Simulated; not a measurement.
# CsP4Pb: from a guess to a relaxed structure

Where does this trial cell of CsP4Pb go when cell and atoms are let free?

Program: an electronic-structure code. Level of theory: DFT PBE, scalar-relativistic, plane waves, PAW. These are calculated values, not measurements.

### Step 1. The structure to begin with

It takes space group P4/mmm (No. 123, tetragonal). Conventional cell: a = 5.413 Å, b = 5.413 Å, c = 7.656 Å, α = 90.00°, β = 90.00°, γ = 90.00°. Cs (site symmetry 4/mmm) has 8 P at 3.31 Å as nearest neighbours. P (site symmetry 2mm) has 2 Cs at 3.31 Å and 2 Pb at 3.31 Å as nearest neighbours. Pb (site symmetry 4/mmm) is surrounded by 8 P at 3.31 Å.

Structure file:

```
Cs P Pb
1.0
     5.41337    0.00000    0.00000
     0.00000    5.41337    0.00000
     0.00000    0.00000    7.65566
Cs P Pb
1 4 1
Direct
  0.50000 0.50000 0.50000
  0.50000 0.00000 0.25000
  0.00000 0.50000 0.75000
  0.50000 0.00000 0.75000
  0.00000 0.50000 0.25000
  0.00000 0.00000 0.00000
```

The cell is invented: ordered mixture on the cation sites of fluorite (P4/mmm, No. 123). Lengths come from tabulated atomic sizes and are only a guess.

### Step 2. A first look at the guess

File input.yaml:

```yaml
crystal:
  lattice:
    - [5.41337233, 0.0, 0.0]
    - [0.0, 5.41337233, 0.0]
    - [0.0, 0.0, 7.65566457]
  atoms:
    - { symbol: Cs, position: [0.5, 0.5, 0.5] }
    - { symbol: P, position: [0.5, 0.0, 0.25] }
    - { symbol: P, position: [0.0, 0.5, 0.75] }
    - { symbol: P, position: [0.5, 0.0, 0.75] }
    - { symbol: P, position: [0.0, 0.5, 0.25] }
    - { symbol: Pb, position: [0.0, 0.0, 0.0] }
basis:
  ecutwfc: 420
kpoints:
  mp_grid: { grid: [4, 4, 2] }
hamiltonian:
  xc: pbe
scf:
  occupations: { method: gaussian, width: 0.1 }
  lower_state_search: "off"
output:
  forces: true
  stress: true
  eigenvalues: true
```

Command:

```console
$ dft run input.yaml --threads 1 --pin off --max-ram 2048MiB --backend cpu --events-out ev --progress --plain --runs-dir out
```

What it wrote, cut to the lines that bear on the results:

```text
[...]
SCF converged after 7 iterations
Free energy (F): -20591.572662 eV
[...]
E sigma→0 (E₀):  -20591.553065 eV
Entropy (-TS):   -0.039194 eV (-6.532 meV/atom)
Fermi energy:    3.041900 eV
[...]
--- Forces (eV/Å), atoms counted from 1 ---
  atom   1  Cs     0.00000000    -0.00000000    -0.00000000
  atom   2  P     -0.00000000     0.00000000    -0.71052755
  atom   3  P      0.00000000     0.00000000     0.71052755
  atom   4  P      0.00000000     0.00000000     0.71052755
  atom   5  P     -0.00000000     0.00000000    -0.71052755
  atom   6  Pb     0.00000000     0.00000000     0.00000000
[...]
--- Stress (GPa, compression-positive) ---
       -5.235566      -0.000000      -0.000000
       -0.000000      -5.235566       0.000000
       -0.000000       0.000000      -4.313490
  P = ⅓ Tr σ = -4.9282 GPa (-49.282 kbar)
--- Band table (eV; the first three rows and the last of 12) ---
  k-point 0: bands = ["-17.3661", "-13.4644", "-13.4644", "-13.4628", "-13.4597", "-13.4488", "-6.8381", "-6.4170", "-5.5130", "-5.1075", "-4.4704", "-4.4704", "-3.7454", "-3.5912", "1.2034", "1.2034", "1.7406", "1.7420", "1.7420", "1.8210", "3.3195", "3.6227", "3.6227", "3.7412", [...]
[...]
```

Run time: 5.9 s. Hardware: 1 thread of Intel Xeon Platinum 8259CL at 2.50GHz (Skylake/Cascade Lake), shared host; peak memory 0.59 GiB.

Read-out: pressure -4.9 GPa, largest force 0.71 eV/Å, gap on this mesh none (metal). A cheap, loose relaxation comes first.

### Step 3. Rough relaxation on the coarse mesh

input.yaml: that of step 2 with these lines changed.

```diff
@@ -25 +25,6 @@
   eigenvalues: true
+relax:
+  adjacent_minimum: "off"
+  f_tol: 0.04
+  max_steps: 70
+  cell: { stress_tol: 0.4 }
```

Command:

```console
$ dft run input.yaml --threads 1 --pin off --max-ram 2048MiB --backend cpu --events-out ev --progress --plain --runs-dir out
```

What it wrote:

```text
Warning: RAYON_NUM_THREADS=1 ignored (pool sized by the plan → 1); use --threads N
Engine: dft, x86_64-unknown-linux-gnu
Pseudopotentials: kind: paw
Pseudopotential: Cs, paw, valence charge 9, recommended cutoff 420 eV (normal), Cs.paw
Pseudopotential: P, paw, valence charge 5, recommended cutoff 420 eV (normal), P.paw
Pseudopotential: Pb, paw, valence charge 14, recommended cutoff 420 eV (normal), Pb.paw
Functional definition: PBE
  parameter kappa = 0.804
  parameter beta = 0.06672455060314922
  exchange = pbe_x(kappa = kappa, mu = beta*pi^2/3)
  correlation = pbe_c(beta = beta)
Crystal: 6 atoms, lattice volume = 224.346 Å³
Basis set: ecut = 420 eV, 4333 PW (Γ), exchange–correlation on 80×80×108 points (8 copies of the dense FFT grid, shifted against one another)
Bands: 28, of which v1, the nominal top of the filled ones, is band 22 counted from 1 (21 counted from 0)
Symmetry: 16 space group operations
Space group: P4/mmm (ITA 123), of the structure as read, at distance tolerance 6.1e-5 Å
k-points: 12 of 32
Non-local potential: Cs, projectors of the file, l = 0: 3, l = 1: 2, l = 2: 2, l = 3: 2
Non-local potential: P, projectors of the file, l = 0: 2, l = 1: 2, l = 2: 2
Non-local potential: Pb, projectors of the file, l = 0: 2, l = 1: 2, l = 2: 2, l = 3: 2
PAW form: soft (Blöchl's): semilocal exchange-correlation on the pseudo side does not see the compensation charge
PAW one-centre angular grid: Cs, 194 points (default); XC on 64 Gauss nodes
PAW one-centre angular grid: P, 110 points (default); XC on 64 Gauss nodes
PAW one-centre angular grid: Pb, 590 points (default); XC on 64 Gauss nodes
Initial density: superposition of atomic densities (neutral atoms: chi_scale 0, normalization atom), corrected by the library's trained network
Initial wavefunctions: pseudopotential atomic-orbital guess
Functional: x = pbe(κ = 0.804, μ = 0.2195149727645171), c = pbe(β = 0.06672455060314922)
SCF iter   1: F=—  HF=-20591.589661 eV  |F-HF|=—  |Δ(HF+E_count)|=         —  Δρ=4.43e-3  dr2=6.45e-2  ethr=1.77e-3  ⟨swp⟩=10.2  Hψ=1870  notcnv=0
preconditioner: auto → LDOS  [metal: Δε(μ)=0.043 eV  Ē_g=6.041 eV  σ=0.100 eV  W_gap=0.23  n_scr=36 (ndim 8)  ℏωp=13.8 eV  f_vac=0.053  D(μ)=7.40/eV (n_scr^D=48)  β→1.0]
SCF iter   2: F=—  HF=-20591.573767 eV  |F-HF|=—  |Δ(HF+E_count)|=   1.59e-2  Δρ=2.40e-3  dr2=1.22e-2  ethr=1.50e-4  ⟨swp⟩=2.2  Hψ=674  notcnv=0  defer=4
SCF iter   3: F=—  HF=-20591.572643 eV  |F-HF|=—  |Δ(HF+E_count)|=   1.12e-3  Δρ=3.43e-4  dr2=6.80e-4  ethr=2.84e-5  ⟨swp⟩=2.3  Hψ=517  notcnv=0  defer=4
SCF iter   4: F=—  HF=-20591.572675 eV  |F-HF|=—  |Δ(HF+E_count)|=   3.14e-5  Δρ=1.47e-4  dr2=7.89e-5  ethr=1.58e-6  ⟨swp⟩=2.5  Hψ=617  notcnv=0  defer=4
SCF iter   5: F=—  HF=-20591.572666 eV  |F-HF|=—  |Δ(HF+E_count)|=   9.25e-6  Δρ=4.80e-5  dr2=1.70e-5  ethr=1.83e-7  ⟨swp⟩=2.8  Hψ=623  notcnv=0  defer=4
SCF iter   6: F=—  HF=-20591.572662 eV  |F-HF|=—  |Δ(HF+E_count)|=   4.02e-6  Δρ=1.35e-5  dr2=8.08e-7  ethr=3.95e-8  ⟨swp⟩=2.2  Hψ=482  notcnv=0  defer=4
SCF iter   7: F=-20591.572662 eV  HF=-20591.572662 eV  |F-HF|=5.97e-9  |Δ(HF+E_count)|=   1.15e-7  Δρ=2.98e-6  dr2=3.81e-8  ethr=2.33e-10  ⟨swp⟩=9.3  Hψ=1864  notcnv=0
SCF 1 converged in 7 iterations: F = -20591.572662 eV  dr2 = 3.81e-8
relax step   1: F+E_penalty+E_count = -20591.57266151 eV  Δ(F+E_penalty+E_count) = +0.000e0 eV  max|allowed force component| = 7.105e-1 eV/Å  Δτ_max = 0.0000 Å  P = -4.928 GPa  Ω = 224.346 Å³  (7 SCF iters, dr2 threshold 1.00e-7 eV, accepted)
Crystal: 6 atoms, lattice volume = 196.245 Å³
Basis set: ecut = 420 eV, 3857 PW (Γ), exchange–correlation on 80×80×108 points (8 copies of the dense FFT grid, shifted against one another)
Initial density: handed on by an earlier stage of this run
Initial wavefunctions: those handed on with the density
iter 1 solved again at ethr=2.60e-4 eV; its pass at ethr=3.10e-3 eV (dr2=1.12e-1 eV) is discarded
SCF iter   1: F=—  HF=-20592.985146 eV  |F-HF|=—  |Δ(HF+E_count)|=         —  Δρ=5.33e-3  dr2=1.11e-1  ethr=2.60e-4  ⟨swp⟩=1.2  Hψ=2323  notcnv=0
preconditioner: auto → LDOS  [insulator: Δε(μ)=0.110 eV  Ē_g=9.295 eV  σ=0.100 eV  W_gap=0.55  n_scr=36 (ndim 8)  ℏωp=17.0 eV  f_vac=0.033  D(μ)=3.32/eV (n_scr^D=20)  ε∞_Penn≈4.3  β→1.0]
SCF iter   2: F=—  HF=-20592.981429 eV  |F-HF|=—  |Δ(HF+E_count)|=   3.72e-3  Δρ=3.67e-3  dr2=8.16e-2  ethr=2.58e-4  ⟨swp⟩=3.1  Hψ=629  notcnv=0
SCF iter   3: F=—  HF=-20592.962742 eV  |F-HF|=—  |Δ(HF+E_count)|=   1.87e-2  Δρ=6.19e-4  dr2=9.11e-4  ethr=1.90e-4  ⟨swp⟩=2.0  Hψ=514  notcnv=0
SCF iter   4: F=—  HF=-20592.962946 eV  |F-HF|=—  |Δ(HF+E_count)|=   2.04e-4  Δρ=1.83e-4  dr2=1.28e-4  ethr=2.12e-6  ⟨swp⟩=3.0  Hψ=597  notcnv=0
SCF iter   5: F=—  HF=-20592.962937 eV  |F-HF|=—  |Δ(HF+E_count)|=   8.57e-6  Δρ=4.02e-5  dr2=4.78e-6  ethr=2.98e-7  ⟨swp⟩=2.0  Hψ=567  notcnv=0
SCF iter   6: F=-20592.962941 eV  HF=-20592.962941 eV  |F-HF|=1.71e-7  |Δ(HF+E_count)|=   3.99e-6  Δρ=1.45e-5  dr2=3.96e-7  ethr=1.40e-9  ⟨swp⟩=11.2  Hψ=1798  notcnv=0
SCF 2 converged in 6 iterations: F = -20592.962941 eV  dr2 = 3.96e-7
relax step   2: F+E_penalty+E_count = -20592.96294111 eV  Δ(F+E_penalty+E_count) = -1.390e0 eV  max|allowed force component| = 1.199e0 eV/Å  Δτ_max = 0.1532 Å  P = -3.551 GPa  Ω = 196.245 Å³  energy of the carried Pulay correction = +1.556e-3 eV  (6 SCF iters, dr2 threshold 6.00e-7 eV, accepted)
Crystal: 6 atoms, lattice volume = 183.219 Å³
Basis set: ecut = 420 eV, 3589 PW (Γ), exchange–correlation on 80×80×108 points (8 copies of the dense FFT grid, shifted against one another)
iter 1 solved again at ethr=4.45e-4 eV; its pass at ethr=3.10e-3 eV (dr2=1.91e-1 eV) is discarded
SCF iter   1: F=—  HF=-20594.368631 eV  |F-HF|=—  |Δ(HF+E_count)|=         —  Δρ=9.28e-3  dr2=1.91e-1  ethr=4.45e-4  ⟨swp⟩=1.3  Hψ=2275  notcnv=0
preconditioner: auto → LDOS  [metal: Δε(μ)=0.037 eV  Ē_g=9.754 eV  σ=0.100 eV  W_gap=0.20  n_scr=36 (ndim 8)  ℏωp=17.6 eV  f_vac=0.038  D(μ)=7.74/eV (n_scr^D=58)  β→1.0]
SCF iter   2: F=—  HF=-20594.330558 eV  |F-HF|=—  |Δ(HF+E_count)|=   3.81e-2  Δρ=3.64e-3  dr2=4.32e-2  ethr=4.44e-4  ⟨swp⟩=2.1  Hψ=599  notcnv=0
SCF iter   3: F=—  HF=-20594.325144 eV  |F-HF|=—  |Δ(HF+E_count)|=   5.41e-3  Δρ=1.25e-3  dr2=4.70e-3  ethr=1.00e-4  ⟨swp⟩=2.0  Hψ=450  notcnv=0
SCF iter   4: F=—  HF=-20594.325457 eV  |F-HF|=—  |Δ(HF+E_count)|=   3.13e-4  Δρ=5.20e-4  dr2=2.25e-3  ethr=1.09e-5  ⟨swp⟩=2.5  Hψ=547  notcnv=0
SCF iter   5: F=—  HF=-20594.325120 eV  |F-HF|=—  |Δ(HF+E_count)|=   3.37e-4  Δρ=1.32e-4  dr2=9.89e-5  ethr=5.23e-6  ⟨swp⟩=2.0  Hψ=423  notcnv=0
SCF iter   6: F=—  HF=-20594.325134 eV  |F-HF|=—  |Δ(HF+E_count)|=   1.47e-5  Δρ=4.18e-5  dr2=4.50e-6  ethr=2.30e-7  ⟨swp⟩=2.1  Hψ=549  notcnv=0
SCF iter   7: F=-20594.325137 eV  HF=-20594.325137 eV  |F-HF|=4.07e-8  |Δ(HF+E_count)|=   2.93e-6  Δρ=1.00e-5  dr2=2.59e-7  ethr=1.40e-9  ⟨swp⟩=9.8  Hψ=1787  notcnv=0
SCF 3 converged in 7 iterations: F = -20594.325137 eV  dr2 = 2.59e-7
relax step   3: F+E_penalty+E_count = -20594.32513741 eV  Δ(F+E_penalty+E_count) = -1.362e0 eV  max|allowed force component| = 1.860e0 eV/Å  Δτ_max = 0.1951 Å  P = -1.589 GPa  Ω = 183.219 Å³  energy of the carried Pulay correction = +2.351e-3 eV  (7 SCF iters, dr2 threshold 6.00e-7 eV, accepted)
[... from here on, the SCF cycles and remarks between the steps are left out ...]
relax step   4: F+E_penalty+E_count = -20596.07300075 eV  Δ(F+E_penalty+E_count) = -1.748e0 eV  max|allowed force component| = 2.695e0 eV/Å  Δτ_max = 0.1912 Å  P = +0.867 GPa  Ω = 176.989 Å³  energy of the carried Pulay correction = +2.749e-3 eV  (7 SCF iters, dr2 threshold 6.00e-7 eV, accepted)
relax step   5: F+E_penalty+E_count = -20597.14769836 eV  Δ(F+E_penalty+E_count) = -1.075e0 eV  max|allowed force component| = 2.335e-1 eV/Å  Δτ_max = 0.1941 Å  P = +11.611 GPa  Ω = 159.573 Å³  energy of the carried Pulay correction = +3.931e-3 eV  (7 SCF iters, dr2 threshold 6.00e-7 eV, accepted)
relax step   6: F+E_penalty+E_count = -20598.26628220 eV  Δ(F+E_penalty+E_count) = -1.119e0 eV  max|allowed force component| = 1.850e-2 eV/Å  Δτ_max = 0.0078 Å  P = +5.521 GPa  Ω = 176.206 Å³  energy of the carried Pulay correction = +2.800e-3 eV  (6 SCF iters, dr2 threshold 6.00e-7 eV, accepted)
relax step   7: F+E_penalty+E_count = -20597.78094187 eV  Δ(F+E_penalty+E_count) = +4.853e-1 eV  max|allowed force component| = 2.897e0 eV/Å  Δτ_max = 0.1095 Å  P = -2.116 GPa  Ω = 197.716 Å³  energy of the carried Pulay correction = +1.470e-3 eV  (7 SCF iters, dr2 threshold 6.00e-7 eV, rejected (line search))
relax step   8: F+E_penalty+E_count = -20598.57352528 eV  Δ(F+E_penalty+E_count) = -3.072e-1 eV  max|allowed force component| = 7.142e-2 eV/Å  Δτ_max = 0.0269 Å  P = +2.961 GPa  Ω = 188.200 Å³  energy of the carried Pulay correction = +2.041e-3 eV  (8 SCF iters, accepted)
relax step   9: F+E_penalty+E_count = -20598.73053337 eV  Δ(F+E_penalty+E_count) = -1.570e-1 eV  max|allowed force component| = 3.584e-1 eV/Å  Δτ_max = 0.0220 Å  P = +1.131 GPa  Ω = 201.066 Å³  energy of the carried Pulay correction = +1.275e-3 eV  (7 SCF iters, dr2 threshold 6.00e-7 eV, accepted)
relax step  10: F+E_penalty+E_count = -20599.00305339 eV  Δ(F+E_penalty+E_count) = -2.725e-1 eV  max|allowed force component| = 2.179e-1 eV/Å  Δτ_max = 0.0622 Å  P = +1.229 GPa  Ω = 222.303 Å³  energy of the carried Pulay correction = +1.065e-4 eV  (8 SCF iters, dr2 threshold 6.00e-7 eV, accepted)
relax step  11: F+E_penalty+E_count = -20599.13761957 eV  Δ(F+E_penalty+E_count) = -1.346e-1 eV  max|allowed force component| = 5.338e-1 eV/Å  Δτ_max = 0.0247 Å  P = +0.455 GPa  Ω = 242.698 Å³  energy of the carried Pulay correction = -9.151e-4 eV  (7 SCF iters, dr2 threshold 6.00e-7 eV, accepted)
relax step  12: F+E_penalty+E_count = -20599.20016087 eV  Δ(F+E_penalty+E_count) = -6.254e-2 eV  max|allowed force component| = 1.362e-1 eV/Å  Δτ_max = 0.0650 Å  P = -0.151 GPa  Ω = 237.427 Å³  energy of the carried Pulay correction = -6.597e-4 eV  (6 SCF iters, dr2 threshold 6.00e-7 eV, accepted)
relax step  13: F+E_penalty+E_count = -20599.20676204 eV  Δ(F+E_penalty+E_count) = -6.601e-3 eV  max|allowed force component| = 1.744e-2 eV/Å  Δτ_max = 0.0204 Å  P = -0.003 GPa  Ω = 231.994 Å³  energy of the carried Pulay correction = -3.903e-4 eV  (6 SCF iters, dr2 threshold 6.00e-7 eV, accepted)
Basis set: ecut = 420 eV, 4531 PW (Γ), exchange–correlation on 80×80×96 points (8 copies of the dense FFT grid, shifted against one another)
Initial wavefunctions: pseudopotential atomic-orbital guess (no wavefunctions were taken with the density)
iter 1 solved again at ethr=8.04e-7 eV; its pass at ethr=3.10e-3 eV (dr2=3.46e-4 eV) is discarded
SCF iter   1: F=—  HF=-20599.210686 eV  |F-HF|=—  |Δ(HF+E_count)|=         —  Δρ=1.04e-4  dr2=2.85e-6  ethr=8.04e-7  ⟨swp⟩=4.0  Hψ=3113  notcnv=0
preconditioner: auto → LDOS  [metal: Δε(μ)=0.045 eV  Ē_g=8.113 eV  σ=0.100 eV  W_gap=0.24  n_scr=28 (ndim 8)  ℏωp=13.6 eV  f_vac=0.113  D(μ)=3.87/eV (n_scr^D=18)  β→1.0]
SCF iter   2: F=—  HF=-20599.210671 eV  |F-HF|=—  |Δ(HF+E_count)|=   1.49e-5  Δρ=1.05e-5  dr2=1.69e-7  ethr=6.64e-9  ⟨swp⟩=2.9  Hψ=707  notcnv=0
SCF iter   3: F=—  HF=-20599.210671 eV  |F-HF|=—  |Δ(HF+E_count)|=   3.35e-8  Δρ=4.62e-6  dr2=4.81e-8  ethr=3.94e-10  ⟨swp⟩=2.2  Hψ=590  notcnv=0
SCF iter   4: F=—  HF=-20599.210671 eV  |F-HF|=—  |Δ(HF+E_count)|=   1.43e-8  Δρ=1.50e-6  dr2=3.99e-9  ethr=1.12e-10  ⟨swp⟩=2.0  Hψ=582  notcnv=0
SCF iter   5: F=-20599.210671 eV  HF=-20599.210671 eV  |F-HF|=2.04e-10  |Δ(HF+E_count)|=   1.54e-9  Δρ=3.79e-7  dr2=3.96e-10  ethr=8.93e-12  ⟨swp⟩=8.6  Hψ=1626  notcnv=0
SCF 14 converged in 5 iterations: F = -20599.210671 eV  dr2 = 3.96e-10
relax step  14: F+E_penalty+E_count = -20599.21067102 eV  Δ(F+E_penalty+E_count) = -3.909e-3 eV  max|allowed force component| = 1.731e-2 eV/Å  Δτ_max = 0.0000 Å  P = +0.029 GPa  Ω = 231.994 Å³  stress off target by 4.55e-2 GPa  SCF on the basis re-selected at this cell (its energy is not comparable with the rows above)  (5 SCF iters)
basis re-selected at this cell: Δ(F+E_penalty+E_count) = -3.909e-3 eV, ΔP = +0.032 GPa vs the last step (what re-selecting the basis moved, of the pressure what is left beyond the Pulay correction that the steps carried, after the strain that the cell walked since its last selection, with what the two solves' SCF thresholds leave and, on support functions, any second-order correction that the steps lacked; it is no measure of the basis error at this ecutwfc). The dense FFT grid was sized anew with the basis: this SCF ran on 40×40×48 points, the steps before it on 40×40×54, so part of this shift can come from that change (see relax.cell in the input reference). This SCF's stress stands 4.55e-2 GPa from its target on what of the cell is left free (relax.cell.stress_tol is 4.00e-1 GPa) and its largest allowed force component is 1.73e-2 eV/Å (relax.f_tol is 4.00e-2 eV/Å): within both
SCF converged after 5 iterations
Free energy (F): -20599.210671 eV
Harris-Foulkes:  -20599.210671 eV  (|F-HF|=2.04e-10)
Internal energy: -20599.191314 eV  (E = F + TS)
E sigma→0 (E₀):  -20599.200993 eV
Entropy (-TS):   -0.019357 eV (-3.226 meV/atom)
Fermi energy:    3.706277 eV
--- Per-component energies (eV) ---
  E_band       = -236.338742
  E_kinetic    = 702.241087
  E_local      = -2584.033676  (includes V_loc(G=0)·N_el)
  E_nonlocal   = 516.472660
  E_hartree    = 1002.850846
  E_xc         = -635.829964
  E_vxc        = -494.488528  (∫ρ·V_xc dr)
  E_paw        = -17747.734309  (= ΣΔE_a)
  E_vpaw       = -382.232248  (= ΣTr[D̂ρ^β])
  E_aug_tail   = 0.000060  (compensation charges beyond the density's cutoff)
  E_ewald      = -1853.158018
  E_smearing   = -0.019357  (= −TS)
  E_closure    = -0.000000  (closes the sum)
  Σ components = -20599.210671   (vs F -20599.210671, Δ=0.00e0)
--- Forces (eV/Å), atoms counted from 1 ---
  atom   1  Cs    -0.00000000     0.00000000     0.00000000
  atom   2  P      0.00000000     0.00000000     0.01731007
  atom   3  P      0.00000000     0.00000000    -0.01731007
  atom   4  P     -0.00000000    -0.00000000    -0.01731007
  atom   5  P     -0.00000000    -0.00000000     0.01731007
  atom   6  Pb     0.00000000     0.00000000     0.00000000
  max |Σ_I F_I| component: 1.04e-17 eV/Å
--- Stress (GPa, compression-positive) ---
        0.045502      -0.000000      -0.000000
       -0.000000       0.045502       0.000000
       -0.000000       0.000000      -0.003322
  P = ⅓ Tr σ = 0.0292 GPa (0.292 kbar)
--- Band table (eV; the first three rows and the last of 12) ---
  k-point 0: bands = ["-18.3357", "-13.1487", "-13.0545", "-13.0214", "-13.0211", "-13.0211", "-9.0410", "-8.2063", "-5.3875", "-5.1907", "-5.1907", "-3.7622", "-3.4650", "-3.3041", "-0.6580", "-0.6580", "0.2934", "0.8002", "1.5748", "1.5748", "3.3762", "3.3762", "4.8882", "4.8882", "5.1016", "6.4852", "7.7017", "7.7234"]
  k-point 1: bands = ["-18.3355", "-13.1486", "-13.0546", "-13.0213", "-13.0211", "-13.0211", "-9.0525", "-8.1990", "-5.1857", "-5.1857", "-5.1488", "-4.1787", "-3.5518", "-3.2925", "-0.6850", "-0.6850", "0.8446", "1.1475", "1.4900", "1.4900", "3.5600", "3.5600", "4.9031", "4.9978", "4.9978", "5.6859", "6.7144", "7.5835"]
  k-point 2: bands = ["-18.3351", "-13.1394", "-13.0550", "-13.0225", "-13.0210", "-13.0179", "-8.9329", "-8.3331", "-5.3313", "-5.2028", "-5.1878", "-3.8505", "-3.7726", "-3.5212", "-0.5657", "0.2717", "0.4975", "0.8108", "1.3759", "1.6346", "3.1122", "3.5436", "4.3307", "4.5897", "6.4480", "6.9771", "7.4844", "7.8814"]
  k-point 11: bands = ["-18.3332", "-13.1095", "-13.0563", "-13.0239", "-13.0239", "-13.0088", "-8.5808", "-8.5808", "-5.3723", "-5.3723", "-5.1918", "-5.1140", "-3.5213", "-3.5213", "0.3917", "0.8426", "0.8426", "1.5685", "1.7269", "2.0810", "3.1148", "3.2609", "4.9546", "5.0284", "5.0284", "5.0466", "7.3235", "7.3235"]
--- Relaxed structure (13 steps of the walk, 12 accepted, 1 SCFs on fresh bases) ---
  F+E_penalty+E_count = -20599.21067102 eV   max|allowed force component| = 1.731e-2 eV/Å   (the final SCF, on the basis selected at the relaxed cell)
  cell:  # Å, volume = 231.9939 Å³
    - [5.81962837951717, 5.254663587839113e-34, -1.0032117262296285e-32]
    - [-3.0777315300200513e-33, 5.81962837951717, 4.3538641156381214e-33]
    - [-1.4915512164504922e-32, 6.1572936832676997e-33, 6.849930176865544]
  atoms:
    - { symbol: Cs, position: [0.5, 0.5, 0.49999999999999994] }
    - { symbol: P, position: [0.5, 3.6304563010000413e-34, 0.14656841557807676] }
    - { symbol: P, position: [-1.099467199316288e-33, 0.5, 0.8534315844219231] }
    - { symbol: P, position: [0.5, 3.2524478358199937e-34, 0.8534315844219231] }
    - { symbol: P, position: [-8.301362195011209e-34, 0.5, 0.14656841557807676] }
    - { symbol: Pb, position: [4.400833806684486e-33, -7.167800222709408e-34, -9.441393907931749e-19] }
```

Wall time 1.9 min (1 thread of Intel Xeon Platinum 8259CL at 2.50GHz (Skylake/Cascade Lake), shared host); peak memory 0.63 GiB.

Relaxation path:

```
step  E - E(step 1) (eV/cell)  largest force component (eV/Å)  pressure (GPa)  volume (Å³)
   1                   0.0000                          0.7105           -4.93       224.35
   2                  -1.3903                          1.1995           -3.55       196.25
   3                  -2.7525                          1.8603           -1.59       183.22
   4                  -4.5003                          2.6952            0.87       176.99
   5                  -5.5750                          0.2335           11.61       159.57
   6                  -6.6936                          0.0185            5.52       176.21
   7                  -6.2083                          2.8974           -2.12       197.72
   8                  -7.0009                          0.0714            2.96       188.20
   9                  -7.1579                          0.3584            1.13       201.07
  10                  -7.4304                          0.2179            1.23       222.30
  11                  -7.5650                          0.5338            0.45       242.70
  12                  -7.6275                          0.1362           -0.15       237.43
  13                  -7.6341                          0.0174            0.00       231.99
  14                  -7.6380                          0.0173            0.03       231.99
```

Step 1 is the start. Step 14 repeats the geometry before it on a plane-wave basis chosen anew for that cell, so its energy need not be comparable with the rows above. Step 7 was tried and not accepted.

|  | before | after | change |
| --- | --- | --- | --- |
| a (Å) | 5.413 | 5.820 | +7.5 % |
| b (Å) | 5.413 | 5.820 | +7.5 % |
| c (Å) | 7.656 | 6.850 | -10.5 % |
| volume (Å³/atom) | 37.39 | 38.67 | +3.4 % |
| shortest distance (Å) | 3.315 | 2.008 | -39.4 % |
| space group (0.01 Å) | P4/mmm | P4/mmm | same |

The run keeps the 16 symmetry operations of the start, so it could not have lowered the symmetry.

(Part 1 of 2 ends here.)
